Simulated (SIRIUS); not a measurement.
## TiS under changes of volume

One of the cells (22.147 Å³/atom); the others are scaled copies at fixed shape and fractional positions:

```
CELL_PARAMETERS angstrom
3.36067 0.00000 0.00000
-1.68034 2.91043 0.00000
0.00000 0.00000 4.52862
ATOMIC_POSITIONS crystal
Ti 0.00000 0.00000 0.50000
S 0.00000 0.00000 0.00000
```

The cell was built by a generator and needn't be a form met in nature.

| Property | Result |
| --- | --- |
| Program | SIRIUS 7.10.0 |
| Functional | PBE |
| Potentials or basis | PseudoDojo 0.4.1 PBE standard (scalar relativistic) |
| Cutoff | 1152 eV |
| Density cutoff | 4606 eV |
| k mesh | 9 × 9 × 6 |
| Occupations | fermi-dirac, width 0.05 eV |
| Spin | no spin polarisation |

| volume (Å³/atom) | energy over the lowest point (meV/atom) | pressure (GPa) |
| --- | --- | --- |
| 20.410 | 18.98 | 5.3 |
| 20.844 | 7.28 | 3.4 |
| 21.279 | ? | ? |
| 22.147 | 0.00 | -1.4 |
| 22.581 | 5.44 | -2.7 |
| 23.016 | 14.23 | -3.9 |

Q: What does the run at 21.279 Å³/atom give?

A: Energy over the lowest point 0.52 meV/atom; pressure 1.6 GPa.

Worked out: A Birch-Murnaghan fit of order 3 (a polynomial in V^(-2/3)) to the other rows has its minimum at 21.73 Å³/atom with B0 = V·E''(V) = 74 GPa and B' = 3.9 at fixed shape and positions, which overstates the stiffness. It gives 0.51 meV/atom at 21.279 Å³/atom, against the run's 0.52, and -dE/dV = 1.6 GPa, against 1.6.

Energies are extrapolated to zero smearing.

Timing: 6 timed runs behind this (PBE single point; inputs of 2 atoms) took 1.7 to 2.1 min of wall time each (median 1.9 min), on one thread of Arm Neoverse V2. The hosts were shared, so the times are rough.
